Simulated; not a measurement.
# B3LYP/6-31G(d) (spherical functions) run of AlSiNH8 (SMILES [AlH3-][NH2+][SiH3])

What is the electronic atomisation energy of AlSiNH8 at B3LYP/6-31G* (spherical functions)? 

The calculation is run with an electronic-structure code.

53 further runs of the same task are left out: 1 that didn't finish, 52 set aside as unsound or not needed.

### 1 The system as given

AlSiNH8 has 11 atoms, charge 0, and is taken as a singlet. SMILES: `[AlH3-][NH2+][SiH3]`. The coordinates come from a PBE0-D4/def2-TZVP relaxation.

Bond lengths: Al1–N2 2.069 Å, N2–Si3 1.792 Å, Al1–H4 1.609 Å, Al1–H5 1.602 Å, Al1–H6 1.601 Å, N2–H7 1.016 Å, N2–H8 1.016 Å, Si3–H9 1.487 Å, Si3–H10 1.476 Å, Si3–H11 1.475 Å. Some angles: Al1–N2–Si3 109.4°, Al1–N2–H7 107.3°, Al1–N2–H8 107.7°, Si3–N2–H7 112.7°, Si3–N2–H8 112.4°, N2–Al1–H4 97.1°, N2–Al1–H5 100.0°, N2–Al1–H6 101.1°, N2–Si3–H9 108.4°, N2–Si3–H10 107.2°.

### 2 A single-point energy at B3LYP/6-31G(d) (spherical functions)

The input, run.yaml:

```yaml
crystal:
  periodic: [false, false, false]
  atoms:
    - {symbol: Al, position_ang: [-0.900100, 1.211100, -0.740800]}
    - {symbol: N, position_ang: [-0.028300, 0.143500, 0.802700]}
    - {symbol: Si, position_ang: [0.876200, -1.248700, 0.128600]}
    - {symbol: H, position_ang: [-0.721100, 0.091900, -1.882400]}
    - {symbol: H, position_ang: [0.093800, 2.465300, -0.806700]}
    - {symbol: H, position_ang: [-2.377200, 1.435300, -0.165100]}
    - {symbol: H, position_ang: [0.566700, 0.786500, 1.316700]}
    - {symbol: H, position_ang: [-0.768500, -0.144800, 1.435900]}
    - {symbol: H, position_ang: [1.651500, -1.882900, 1.228300]}
    - {symbol: H, position_ang: [1.794800, -0.716800, -0.896700]}
    - {symbol: H, position_ang: [-0.122500, -2.197400, -0.400100]}
basis:
  gaussian: {orbitals: 6-31G_st_-spherical.json}
hamiltonian: {xc: {name: B3LYP}}
accuracy: high
output: {orbitals: {seedname: orbitals}}
```

The basis set 6-31G* is read from a file made from the Basis Set Exchange's data (not shown).

Launch:

```console
$ dft run run.yaml --threads 1 --pin off --max-ram 3480MiB --events-out events.jsonl --progress --plain --runs-dir runs
```

Standard output:

```text
Warning: RAYON_NUM_THREADS=1 ignored (pool sized by the plan → 1); use --threads N
Functional definition: B3LYP
  name "B3LYP"
  parameter a0 = 0.2
  parameter ax = 0.72
  parameter ac = 0.81
  exchange = (1 - a0 - ax)*slater_x + ax*b88_x + a0*exact_x
  correlation = (1 - ac)*vwn_rpa_c + ac*lyp_c
1602 factors; integrals over basis functions are off by at most 3.7e-9 eV
mean field evaluation 1: about -16090.8933 eV, gradient 4.7e1 eV
mean field evaluation 2: about -16086.3518 eV, gradient 6.5e1 eV
mean field evaluation 4: about -16095.4411 eV, gradient 4.2e-1 eV
mean field evaluation 8: about -16095.6208 eV, gradient 5.3e-2 eV
mean field evaluation 16: about -16095.6209 eV, gradient 6.5e-6 eV
mean field -16095.62085376 eV, -591.5031563722 hartree, gradient 2.4e-8 eV, S^2 0.000000; 0 other end points of the search recorded, 0 dependent functions left out
reference -16095.62090158 eV, -591.5031581293 hartree; 21, 21 occupied and 45, 45 virtual orbitals, 1602 factors
Total energy: -16095.62090158 eV, -591.5031581293 hartree
```

Wall time 6 s (1 thread of Intel Xeon Platinum 8488C (Sapphire Rapids), shared host); peak memory 0.23 GiB.

### 3 The Al atom

The input, job.yaml:

```yaml
crystal:
  periodic: [false, false, false]
  atoms:
    - {symbol: Al, position_ang: [0.000000, 0.000000, 0.000000]}
basis:
  gaussian:
    orbitals: 6-31G_st_-spherical.json
magnetization:
  spin_polarized: true
  initial_magnetization: 1
hamiltonian:
  xc: {name: B3LYP}
accuracy: high
```

The basis set 6-31G* is read from a file made from the Basis Set Exchange's data (not shown).

Run the same way, it converges to -242.36652 Eh (log not shown).

### 4 The H atom, same level

The input, run.yaml:

```yaml
crystal:
  periodic: [false, false, false]
  atoms:
    - symbol: H
      position_ang: [0.000000, 0.000000, 0.000000]
basis:
  gaussian: {orbitals: "6-31G*"}
magnetization: {spin_polarized: true, initial_magnetization: 1}
accuracy: high
hamiltonian: {xc: {name: B3LYP}}
```

Run the same way, it converges to -0.50027 Eh (log not shown).

### 5 The N atom at the same level

The input, in.yaml:

```yaml
crystal:
  periodic: [false, false, false]
  atoms:
    - {symbol: "N", position_ang: [0.000000, 0.000000, 0.000000]}
basis:
  gaussian:
    orbitals: 6-31G_st_-spherical.json
magnetization:
  spin_polarized: true
  initial_magnetization: 3
hamiltonian:
  xc: {name: B3LYP}
accuracy: high
```

The basis set 6-31G* is read from a file made from the Basis Set Exchange's data (not shown).

Run the same way, it converges to -54.58288 Eh (log not shown).

### 6 The Si atom

The input, molecule.yaml:

```yaml
crystal:
  periodic: [false, false, false]
  atoms:
    - {symbol: Si, position_ang: [0.000000, 0.000000, 0.000000]}
basis:
  gaussian:
    orbitals: 6-31G_st_-spherical.json
magnetization:
  spin_polarized: true
  initial_magnetization: 2
hamiltonian:
  xc: {name: B3LYP}
accuracy: high
```

The basis set 6-31G* is read from a file made from the Basis Set Exchange's data (not shown).

Launch:

```console
$ dft run molecule.yaml --threads 1 --pin off --max-ram 3480MiB --events-out events.jsonl --progress --plain --runs-dir runs
```

Standard output:

```text
Warning: RAYON_NUM_THREADS=1 ignored (pool sized by the plan → 1); use --threads N
[... 7 set-up lines as earlier in the session ...]
141 factors; integrals over basis functions are off by at most 2.6e-9 eV
mean field evaluation 1: about -7874.0967 eV, gradient 2.2e0 eV
mean field evaluation 2: about -7874.1484 eV, gradient 6.3e-1 eV
mean field evaluation 4: about -7874.1531 eV, gradient 1.2e-1 eV
mean field evaluation 8: about -7874.1532 eV, gradient 7.3e-5 eV
mean field evaluation 16: about -7874.1532 eV, gradient 4.4e-2 eV
mean field -7874.15323606 eV, -289.3697941324 hartree, gradient 3.7e-8 eV, S^2 2.001919; 1 other end points of the search recorded, 0 dependent functions left out
reference -7874.15325710 eV, -289.3697949057 hartree; 8, 6 occupied and 10, 12 virtual orbitals, 141 factors
Total energy: -7874.15325710 eV, -289.3697949057 hartree
```

It took 0.79 s on 1 thread of Intel Xeon Platinum 8488C (Sapphire Rapids), shared host.

### 7 What came out

Level: B3LYP/6-31G* (spherical functions).

| quantity | value |
| --- | --- |
| molecule: total energy | -591.50316 Eh |
| molecule: HOMO energy | -7.18 eV |
| molecule: LUMO energy | -0.64 eV |
| molecule: HOMO–LUMO gap | 6.54 eV |
| Al atom: total energy | -242.36652 Eh |
| Al atom: ⟨S²⟩ | 0.752 |
| H atom: total energy | -0.50027 Eh |
| H atom: ⟨S²⟩ | 0.750 |
| N atom: total energy | -54.58288 Eh |
| N atom: ⟨S²⟩ | 3.752 |
| Si atom: total energy | -289.36979 Eh |
| Si atom: ⟨S²⟩ | 2.002 |
| electronic atomisation energy | 32.158 eV |

**Reading.** Taking the molecule apart into free atoms costs 32.16 eV (742 kcal/mol), before zero-point energy and without spin-orbit coupling.
